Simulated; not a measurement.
**EuBe2: a trial structure relaxed**

Where does this trial cell of EuBe2 go when cell and atoms are let free?

Method: DFT PBE, scalar-relativistic, plane waves, PAW.

**1. Starting point**

The structure is cubic, space group Fm-3m (No. 225). Conventional cell: a = 5.265 Å, b = 5.265 Å, c = 5.265 Å, α = 90.00°, β = 90.00°, γ = 90.00°. Eu (site symmetry m-3m) has 8 Be at 2.28 Å as nearest neighbours. Around Be (site symmetry -43m) lie 4 Eu at 2.28 Å.

Coordinates:

```cif
data_structure
_symmetry_space_group_name_H-M 'Fm-3m'
_symmetry_Int_Tables_number 225
_cell_length_a 5.2651
_cell_length_b 5.2651
_cell_length_c 5.2651
_cell_angle_alpha 90.000
_cell_angle_beta 90.000
_cell_angle_gamma 90.000
_cell_volume 145.96
loop_
_atom_site_label
_atom_site_type_symbol
_atom_site_symmetry_multiplicity
_atom_site_Wyckoff_symbol
_atom_site_fract_x
_atom_site_fract_y
_atom_site_fract_z
_atom_site_occupancy
Eu1 Eu 4 a 0.00000 0.00000 0.00000 1
Be1 Be 8 c 0.25000 0.75000 0.75000 1
```

The cell is invented: species swapped into a database cell of CeO2 (Fm-3m, No. 225), with Eu on the Ce sites and Be on the O sites. The dimensions are guesses.

**2. Probe: one point on a coarse mesh**

Contents of input.yaml:

```yaml
crystal:
  lattice:
    - [0.0, 2.63255428, 2.63255428]
    - [2.63255428, 0.0, 2.63255428]
    - [2.63255428, 2.63255428, 0.0]
  atoms:
    - { symbol: Eu, position: [0.0, 0.0, 0.0], spin: 7.0 }
    - { symbol: Be, position: [0.25, 0.25, 0.25] }
    - { symbol: Be, position: [0.75, 0.75, 0.75] }
basis:
  ecutwfc: 420
kpoints:
  mp_grid: { grid: [6, 6, 6] }
hamiltonian:
  xc: pbe
scf:
  occupations: { method: gaussian, width: 0.1 }
  lower_state_search: "off"
output:
  forces: true
  stress: true
  eigenvalues: true
  populations: true
magnetization:
  spin_polarized: true
```

Command:

```console
$ dft run input.yaml --threads 1 --pin off --max-ram 2048MiB --backend cpu --events-out ev --progress --plain --runs-dir out
```

Output, shortened:

```text
[...]
SCF converged after 15 iterations
Magnetization: 6.9191 μB (13.9595 up, 7.0405 down)
Absolute magnetization: 6.9206 μB (∫|ρ↑−ρ↓|, with the PAW one-centre terms)
Spin contamination: 0.0349 ħ² per cell (⟨S²⟩ above its minimum at these occupations)
Per-site moments (μB) at R_I (Å): [(6.176431523628648, 0.9404417893700989), (0.1125877091382514, 0.9404417893700989), (0.11258770913825125, 0.9404417893700989)]
Free energy (F): -8945.081078 eV
[...]
E sigma→0 (E₀):  -8945.075514 eV
Entropy (-TS):   -0.011127 eV (-3.709 meV/atom)
Fermi energy:    13.441965 eV
[...]
--- Forces (eV/Å), atoms counted from 1 ---
  atom   1  Eu    -0.00000000     0.00000000     0.00000000
  atom   2  Be    -0.00000000    -0.00000000     0.00000000
  atom   3  Be     0.00000000    -0.00000000     0.00000000
[...]
--- Stress (GPa, compression-positive) ---
       50.809182      -0.000000       0.000000
       -0.000000      50.809182       0.000000
        0.000000       0.000000      50.809182
  P = ⅓ Tr σ = 50.8092 GPa (508.092 kbar)
--- Band table (eV; the first three rows and the last of 32) ---
  k-point 0 ↑: bands = ["-27.1626", "-5.7866", "-5.7866", "-5.7866", "7.1708", "11.4626", "11.4626", "11.4626", "12.4602", "12.6879", "12.6879", "12.6879", "13.1252", "13.1252", "13.1252", "17.2373", "17.2373", "21.2504"]
[...]
--- Löwdin populations: 3 sites ---
  site symbol       q [e]    m [muB]
     0     Eu     19.5512     6.8129
     1     Be      0.5413     0.0310
     2     Be      0.5413     0.0310
  spilling = 0.017438 (of n_electrons = 21.000000)
```

It took 5.1 s on 1 thread of Arm Neoverse N1, shared host; peak memory 0.28 GiB.

Site by site:

```
atom  moment in the atom's sphere (μB)  Löwdin electrons
 Eu1                              6.18             19.55
 Be2                              0.11              0.54
 Be3                              0.11              0.54
```

The Löwdin counts miss 0.37 of the 21 electrons, which the atomic orbitals do not span, so they are no charges.

Read-out: pressure 50.8 GPa, largest force 0.00 eV/Å, gap on this mesh none (metal). A cheap, loose relaxation comes first.

**3. Coarse relaxation**

input.yaml: that of step 2 with these lines changed.

```diff
@@ -25 +25,6 @@
   spin_polarized: true
+relax:
+  adjacent_minimum: "off"
+  f_tol: 0.04
+  max_steps: 70
+  cell: { stress_tol: 0.4 }
```

Command:

```console
$ dft run input.yaml --threads 1 --pin off --max-ram 2048MiB --backend cpu --events-out ev --progress --plain --runs-dir out
```

Output:

```text
Warning: RAYON_NUM_THREADS=1 ignored (pool sized by the plan → 1); use --threads N
Eu: projections on atomic orbitals take those of the free atom [Kr 4d10] 4f7 5s2 5p6 5d0 6s2, of charge +0.00 (hamiltonian.pseudopotentials.projection_atoms); the dataset's partial waves leave at most 1.0e-3 of an orbital's norm unspanned inside its sphere
Engine: dft, aarch64-unknown-linux-gnu
Pseudopotentials: kind: paw
Pseudopotential: Eu, paw, valence charge 17, recommended cutoff 420 eV (normal), Eu.paw
Pseudopotential: Be, paw, valence charge 2, recommended cutoff 420 eV (normal), Be.paw
Functional definition: PBE
  parameter kappa = 0.804
  parameter beta = 0.06672455060314922
  exchange = pbe_x(kappa = kappa, mu = beta*pi^2/3)
  correlation = pbe_c(beta = beta)
Crystal: 3 atoms, lattice volume = 36.489 Å³
Basis set: ecut = 420 eV, 725 PW (Γ), exchange–correlation on 50×50×50 points (8 copies of the dense FFT grid, shifted against one another)
Bands: 18, of which v1, the nominal top of the filled ones, is band 11 counted from 1 (10 counted from 0)
Symmetry: 48 space group operations
Space group: Fm-3m (ITA 225), of the structure as read, at distance tolerance 3.3e-5 Å
Magnetic group: BNS 225.116 (UNI 1618), of the structure as read, at distance tolerance 3.3e-5 Å
k-points: 16 of 216
Non-local potential: Eu, projectors of the file, l = 0: 3, l = 1: 2, l = 2: 2, l = 3: 3
Non-local potential: Be, projectors of the file, l = 0: 2, l = 1: 2, l = 2: 1
PAW form: soft (Blöchl's): semilocal exchange-correlation on the pseudo side does not see the compensation charge
PAW one-centre angular grid: Eu, 590 points (default); XC on 64 Gauss nodes
PAW one-centre angular grid: Be, 110 points (default); XC on 64 Gauss nodes
Initial density: superposition of atomic densities (chi_scale 0.1, normalization cell)
Starting moments: Σ|m| = 7 μB on 1 of 3 sites
Initial wavefunctions: pseudopotential atomic-orbital guess
Functional: x = pbe(κ = 0.804, μ = 0.2195149727645171), c = pbe(β = 0.06672455060314922)
SCF iter   1: F=—  HF=-8944.512651 eV  |F-HF|=—  |Δ(HF+E_count)|=         —  Δρ=2.59e-1 (↑9.85e-2 ↓2.59e-1)  dr2=2.39e1  dr2_m=6.30e0  M=5.539 μB ∫|m|=5.539 μB  β_m=0.30  ethr=3.10e-3  ⟨swp⟩=5.6  Hψ=3069  notcnv=0
preconditioner: auto → Kerker (q_TF=auto, 2.488 Å⁻¹)  [metal: Δε(μ)=0.023 eV  Ē_g=10.105 eV  σ=0.100 eV  W_gap=0.13  n_scr=14 (ndim 8)  ℏωp=26.8 eV  f_vac=0.000  D(μ)=9.39/eV (n_scr^D=180)]
spin=Collinear: Kerker preconditioning applied to the charge; magnetization (m = ρ↑ − ρ↓) channel mixes plain (no charge-response kernel on spin).
SCF iter   2: F=—  HF=-8947.084418 eV  |F-HF|=—  |Δ(HF+E_count)|=    2.57e0  Δρ=3.51e-1 (↑3.51e-1 ↓7.61e-2)  dr2=2.65e1  dr2_m=1.42e1  M=7.176 μB ∫|m|=7.176 μB  β_m=1.00  ethr=3.10e-3  ⟨swp⟩=4.0  Hψ=1919  notcnv=0  defer=38
SCF iter   3: F=—  HF=-8944.072344 eV  |F-HF|=—  |Δ(HF+E_count)|=    3.01e0  Δρ=1.44e-1 (↑1.44e-1 ↓9.76e-2)  dr2=8.28e-1  dr2_m=4.85e0  M=7.305 μB ∫|m|=7.305 μB  β_m=1.00  ethr=3.10e-3  ⟨swp⟩=4.3  Hψ=1669  notcnv=0  defer=28
SCF iter   4: F=—  HF=-8944.148538 eV  |F-HF|=—  |Δ(HF+E_count)|=   7.62e-2  Δρ=3.00e-1 (↑3.00e-1 ↓3.08e-2)  dr2=2.89e1  dr2_m=7.29e0  M=5.254 μB ∫|m|=5.256 μB  β_m=0.30  ethr=3.10e-3  ⟨swp⟩=3.8  Hψ=1626  notcnv=0  defer=22
SCF iter   5: F=—  HF=-8943.553288 eV  |F-HF|=—  |Δ(HF+E_count)|=   5.95e-1  Δρ=5.08e-2 (↑5.08e-2 ↓3.09e-2)  dr2=1.29e-1  dr2_m=5.57e-1  M=7.008 μB ∫|m|=7.010 μB  β_m=1.00  ethr=3.10e-3  ⟨swp⟩=3.8  Hψ=1656  notcnv=0  defer=24
SCF iter   6: F=—  HF=-8943.780155 eV  |F-HF|=—  |Δ(HF+E_count)|=   2.27e-1  Δρ=4.01e-2 (↑4.01e-2 ↓3.99e-3)  dr2=5.30e-1  dr2_m=1.28e-1  M=7.158 μB ∫|m|=7.160 μB  β_m=1.00  ethr=6.12e-4  ⟨swp⟩=1.9  Hψ=846  notcnv=0  defer=25
SCF iter   7: F=—  HF=-8944.360205 eV  |F-HF|=—  |Δ(HF+E_count)|=   5.80e-1  Δρ=1.42e-2 (↑1.42e-2 ↓4.31e-3)  dr2=3.51e-2  dr2_m=2.58e-2  M=6.899 μB ∫|m|=6.901 μB  β_m=0.30  ethr=6.12e-4  ⟨swp⟩=2.8  Hψ=1143  notcnv=0  defer=25
Mixer restart at iter 7: flushing history
spin-set hold released at iteration 7 (site moments contracting): the magnetisation degrees of freedom join the quasi-Newton model from the next iteration; the mixer history was flushed
SCF iter   8: F=—  HF=-8944.744061 eV  |F-HF|=—  |Δ(HF+E_count)|=   3.84e-1  Δρ=1.72e-2 (↑1.72e-2 ↓4.07e-3)  dr2=1.29e-1  dr2_m=1.78e-2  M=7.043 μB ∫|m|=7.045 μB  β_m=0.65  ethr=1.67e-4  ⟨swp⟩=2.1  Hψ=1110  notcnv=0  defer=26
SCF iter   9: F=—  HF=-8945.058568 eV  |F-HF|=—  |Δ(HF+E_count)|=   3.15e-1  Δρ=4.36e-2 (↑4.36e-2 ↓5.50e-3)  dr2=4.95e-1  dr2_m=1.85e-1  M=6.696 μB ∫|m|=6.698 μB  β_m=0.56  ethr=1.67e-4  ⟨swp⟩=2.7  Hψ=1191  notcnv=0  defer=27
SCF iter  10: F=—  HF=-8945.080454 eV  |F-HF|=—  |Δ(HF+E_count)|=   2.19e-2  Δρ=3.93e-3 (↑3.93e-3 ↓1.45e-3)  dr2=1.95e-3  dr2_m=2.35e-3  M=6.908 μB ∫|m|=6.910 μB  β_m=0.74  ethr=1.67e-4  ⟨swp⟩=2.1  Hψ=1149  notcnv=0  defer=27
SCF iter  11: F=—  HF=-8945.081281 eV  |F-HF|=—  |Δ(HF+E_count)|=   8.27e-4  Δρ=3.31e-3 (↑3.31e-3 ↓4.26e-4)  dr2=2.79e-3  dr2_m=1.08e-3  M=6.907 μB ∫|m|=6.908 μB  β_m=0.87  ethr=9.30e-6  ⟨swp⟩=2.1  Hψ=746  notcnv=0  defer=27
SCF iter  12: F=—  HF=-8945.081088 eV  |F-HF|=—  |Δ(HF+E_count)|=   1.93e-4  Δρ=7.28e-4 (↑7.28e-4 ↓1.15e-4)  dr2=1.69e-4  dr2_m=4.52e-5  M=6.917 μB ∫|m|=6.918 μB  β_m=0.74  ethr=9.30e-6  ⟨swp⟩=1.0  Hψ=547  notcnv=0  defer=27
SCF iter  13: F=—  HF=-8945.081075 eV  |F-HF|=—  |Δ(HF+E_count)|=   1.26e-5  Δρ=2.81e-5 (↑2.36e-5 ↓2.81e-5)  dr2=1.40e-7  dr2_m=1.83e-7  M=6.920 μB ∫|m|=6.921 μB  β_m=0.87  ethr=8.07e-7  ⟨swp⟩=1.1  Hψ=553  notcnv=0  defer=27
SCF iter  14: F=—  HF=-8945.081078 eV  |F-HF|=—  |Δ(HF+E_count)|=   2.16e-6  Δρ=1.49e-5 (↑1.49e-5 ↓6.80e-6)  dr2=1.78e-7  dr2_m=1.56e-8  M=6.919 μB ∫|m|=6.921 μB  β_m=0.94  ethr=4.76e-10  ⟨swp⟩=8.8  Hψ=2864  notcnv=0
SCF iter  15: F=-8945.081078 eV  HF=-8945.081078 eV  |F-HF|=1.09e-8  |Δ(HF+E_count)|=   1.81e-8  Δρ=9.32e-6 (↑9.32e-6 ↓2.73e-6)  dr2=2.16e-8  dr2_m=8.53e-9  M=6.919 μB ∫|m|=6.921 μB  ethr=4.76e-10  ⟨swp⟩=2.9  Hψ=1768  notcnv=0
SCF 1 converged in 15 iterations: F = -8945.081078 eV  dr2 = 2.16e-8
relax step   1: F+E_penalty+E_count = -8945.08107752 eV  Δ(F+E_penalty+E_count) = +0.000e0 eV  max|allowed force component| = 6.168e-18 eV/Å  Δτ_max = 0.0000 Å  P = +50.809 GPa  Ω = 36.489 Å³  (15 SCF iters, dr2 threshold 1.00e-7 eV, accepted)
[... from here on, the SCF cycles and remarks between the steps are left out ...]
relax step   2: F+E_penalty+E_count = -8946.50869929 eV  Δ(F+E_penalty+E_count) = -1.428e0 eV  max|allowed force component| = 1.550e-16 eV/Å  Δτ_max = 0.0000 Å  P = +32.934 GPa  Ω = 42.090 Å³  energy of the carried Pulay correction = -1.522e-3 eV  (15 SCF iters, dr2 threshold 3.00e-7 eV, accepted)
relax step   3: F+E_penalty+E_count = -8947.49559996 eV  Δ(F+E_penalty+E_count) = -9.869e-1 eV  max|allowed force component| = 7.652e-17 eV/Å  Δτ_max = 0.0000 Å  P = +19.209 GPa  Ω = 48.236 Å³  energy of the carried Pulay correction = -2.963e-3 eV  (14 SCF iters, dr2 threshold 3.00e-7 eV, accepted)
relax step   4: F+E_penalty+E_count = -8948.04940272 eV  Δ(F+E_penalty+E_count) = -5.538e-1 eV  max|allowed force component| = 5.378e-17 eV/Å  Δτ_max = 0.0000 Å  P = +7.871 GPa  Ω = 54.954 Å³  energy of the carried Pulay correction = -4.321e-3 eV  (15 SCF iters, dr2 threshold 3.00e-7 eV, accepted)
relax step   5: F+E_penalty+E_count = -8948.18914817 eV  Δ(F+E_penalty+E_count) = -1.397e-1 eV  max|allowed force component| = 7.093e-17 eV/Å  Δτ_max = 0.0000 Å  P = +0.001 GPa  Ω = 60.818 Å³  energy of the carried Pulay correction = -5.358e-3 eV  (13 SCF iters, dr2 threshold 3.00e-7 eV, accepted)
relax step   6: F+E_penalty+E_count = -8948.33305516 eV  Δ(F+E_penalty+E_count) = -1.439e-1 eV  max|allowed force component| = 7.093e-17 eV/Å  Δτ_max = 0.0000 Å  P = +3.960 GPa  Ω = 60.818 Å³  stress off target by 3.96e0 GPa  SCF on the basis re-selected at this cell (its energy is not comparable with the rows above)  (9 SCF iters)
relax step   7: F+E_penalty+E_count = -8948.39097520 eV  Δ(F+E_penalty+E_count) = -5.792e-2 eV  max|allowed force component| = 6.708e-17 eV/Å  Δτ_max = 0.0000 Å  P = +1.798 GPa  Ω = 64.141 Å³  energy of the carried Pulay correction = -7.894e-4 eV  (10 SCF iters, dr2 threshold 3.00e-7 eV, accepted)
relax step   8: F+E_penalty+E_count = -8948.40931640 eV  Δ(F+E_penalty+E_count) = -1.834e-2 eV  max|allowed force component| = 6.322e-17 eV/Å  Δτ_max = 0.0000 Å  P = +0.276 GPa  Ω = 67.193 Å³  energy of the carried Pulay correction = -1.569e-3 eV  (10 SCF iters, dr2 threshold 3.00e-7 eV, accepted)
relax step   9: F+E_penalty+E_count = -8948.41067188 eV  Δ(F+E_penalty+E_count) = -1.355e-3 eV  max|allowed force component| = 6.708e-17 eV/Å  Δτ_max = 0.0000 Å  P = +0.266 GPa  Ω = 67.193 Å³  stress off target by 2.66e-1 GPa  SCF on the basis re-selected at this cell (its energy is not comparable with the rows above)  (7 SCF iters)
basis re-selected at this cell: Δ(F+E_penalty+E_count) = -1.355e-3 eV, ΔP = -0.010 GPa vs the last step (what re-selecting the basis moved, of the pressure what is left beyond the Pulay correction that the steps carried, after the strain that the cell walked since its last selection, with what the two solves' SCF thresholds leave and, on support functions, any second-order correction that the steps lacked; it is no measure of the basis error at this ecutwfc). The dense FFT grid was sized anew with the basis: this SCF ran on 32×32×32 points, the steps before it on 30×30×30, so part of this shift can come from that change (see relax.cell in the input reference). This SCF's stress stands 2.66e-1 GPa from its target on what of the cell is left free (relax.cell.stress_tol is 4.00e-1 GPa) and its largest allowed force component is 6.71e-17 eV/Å (relax.f_tol is 4.00e-2 eV/Å): within both
SCF converged after 7 iterations
Magnetization: 7.3589 μB (14.1795 up, 6.8205 down)
Absolute magnetization: 7.3598 μB (∫|ρ↑−ρ↓|, with the PAW one-centre terms)
Spin contamination: 0.0151 ħ² per cell (⟨S²⟩ above its minimum at these occupations)
Per-site moments (μB) at R_I (Å): [(6.598473111697022, 1.1527070898666645), (0.13966130037033564, 1.1527070898666645), (0.13966130037033564, 1.1527070898666645)]
Free energy (F): -8948.410672 eV
Harris-Foulkes:  -8948.410672 eV  (|F-HF|=7.46e-11)
Internal energy: -8948.390338 eV  (E = F + TS)
E sigma→0 (E₀):  -8948.400505 eV
Entropy (-TS):   -0.020334 eV (-6.778 meV/atom)
Fermi energy:    6.324827 eV
--- Per-component energies (eV) ---
  E_band       = -72.064666
  E_kinetic    = 390.219058
  E_local      = -2409.479344  (includes V_loc(G=0)·N_el)
  E_nonlocal   = 467.915554
  E_hartree    = 967.322198
  E_xc         = -215.724895
  E_vxc        = -243.055617  (∫ρ·V_xc dr)
  E_paw        = -6498.057310  (= ΣΔE_a)
  E_vpaw       = -212.308098  (= ΣTr[D̂ρ^β])
  E_aug_tail   = -0.000001  (compensation charges beyond the density's cutoff)
  E_ewald      = -1650.585597
  E_smearing   = -0.020334  (= −TS)
  E_closure    = -0.000000  (closes the sum)
  Σ components = -8948.410672   (vs F -8948.410672, Δ=0.00e0)
--- Forces (eV/Å), atoms counted from 1 ---
  atom   1  Eu    -0.00000000     0.00000000    -0.00000000
  atom   2  Be    -0.00000000    -0.00000000    -0.00000000
  atom   3  Be     0.00000000     0.00000000     0.00000000
  max |Σ_I F_I| component: 3.47e-18 eV/Å
--- Stress (GPa, compression-positive) ---
        0.266183       0.000000       0.000000
        0.000000       0.266183      -0.000000
        0.000000       0.000000       0.266183
  P = ⅓ Tr σ = 0.2662 GPa (2.662 kbar)
--- Band table (eV; the first three rows and the last of 32) ---
  k-point 0 ↑: bands = ["-34.6198", "-13.3237", "-13.3237", "-13.3237", "0.7417", "5.5193", "5.5193", "5.5193", "5.6118", "5.8716", "5.8716", "5.8716", "6.0347", "6.0347", "6.0347", "9.2246", "9.3877", "9.3877"]
  k-point 1 ↑: bands = ["-34.6188", "-13.3552", "-13.3288", "-13.3288", "1.0786", "4.9984", "5.6472", "5.6472", "5.7616", "5.8750", "5.8797", "5.8797", "6.0352", "6.0952", "6.0952", "8.8851", "8.8851", "9.7905"]
  k-point 2 ↑: bands = ["-34.6169", "-13.4172", "-13.3390", "-13.3390", "1.9336", "4.3283", "5.7828", "5.8290", "5.8290", "5.8925", "5.9038", "5.9038", "6.0363", "6.2085", "6.2085", "8.7291", "8.7291", "9.6362"]
  k-point 15 ↓: bands = ["-31.6070", "-11.2014", "-11.1540", "-11.1310", "4.6765", "4.7163", "4.9401", "6.3218", "7.9971", "9.1247", "9.9221", "10.2570", "10.5567", "10.5986", "10.6154", "10.6376", "10.6731", "10.7423"]
--- Relaxed structure (7 steps of the walk, 7 accepted, 2 SCFs on fresh bases) ---
  F+E_penalty+E_count = -8948.41067188 eV   max|allowed force component| = 6.708e-17 eV/Å   (the final SCF, on the basis selected at the relaxed cell)
  cell:  # Å, volume = 67.1929 Å³
    - [2.11457939365167e-33, 3.2267430236669523, 3.2267430236669523]
    - [3.2267430236669523, 9.665283824898822e-34, 3.2267430236669523]
    - [3.2267430236669523, 3.2267430236669523, -9.506053448870834e-34]
  atoms:
    - { symbol: Eu, position: [-8.294196452516058e-34, 9.98503979902613e-34, 1.3875845029364704e-33] }
    - { symbol: Be, position: [0.24999999999999997, 0.24999999999999997, 0.24999999999999997] }
    - { symbol: Be, position: [0.75, 0.75, 0.75] }
--- Löwdin populations: 3 sites ---
  site symbol       q [e]    m [muB]
     0     Eu     18.5170     7.2403
     1     Be      0.9834    -0.0041
     2     Be      0.9834    -0.0041
  spilling = 0.024577 (of n_electrons = 21.000000)
```

Wall time 42 s (1 thread of Arm Neoverse N1, shared host); peak memory 0.35 GiB.

Step by step:

| step | E - E(step 1) (eV/cell) | largest force component (eV/Å) | pressure (GPa) | volume (Å³) |
| --- | --- | --- | --- | --- |
| 1 | 0.0000 | 0.0000 | 50.81 | 36.49 |
| 2 | -1.4276 | 0.0000 | 32.93 | 42.09 |
| 3 | -2.4145 | 0.0000 | 19.21 | 48.24 |
| 4 | -2.9683 | 0.0000 | 7.87 | 54.95 |
| 5 | -3.1081 | 0.0000 | 0.00 | 60.82 |
| 6 | -3.2520 | 0.0000 | 3.96 | 60.82 |
| 7 | -3.3099 | 0.0000 | 1.80 | 64.14 |
| 8 | -3.3282 | 0.0000 | 0.28 | 67.19 |
| 9 | -3.3296 | 0.0000 | 0.27 | 67.19 |

Step 1 is the start. Steps 6, 9 each repeat the geometry before them on a plane-wave basis chosen anew, so the energy can jump there without any move.

Lengths and angles in the start's conventional setting:

|  | before | after | change |
| --- | --- | --- | --- |
| a (Å) | 5.265 | 6.453 | +22.6 % |
| b (Å) | 5.265 | 6.453 | +22.6 % |
| c (Å) | 5.265 | 6.453 | +22.6 % |
| volume (Å³/atom) | 12.16 | 22.40 | +84.1 % |
| shortest distance (Å) | 2.280 | 2.794 | +22.6 % |
| space group (0.01 Å) | Fm-3m | Fm-3m | same |

The run keeps the 48 symmetry operations of the start, so it could not have lowered the symmetry.

Site by site:

```
atom  moment in the atom's sphere (μB)  Löwdin electrons
 Eu1                              6.60             18.52
 Be2                              0.14              0.98
 Be3                              0.14              0.98
```

The Löwdin counts miss 0.52 of the 21 electrons, which the atomic orbitals do not span, so they are no charges.

[end of part 1 of 3]
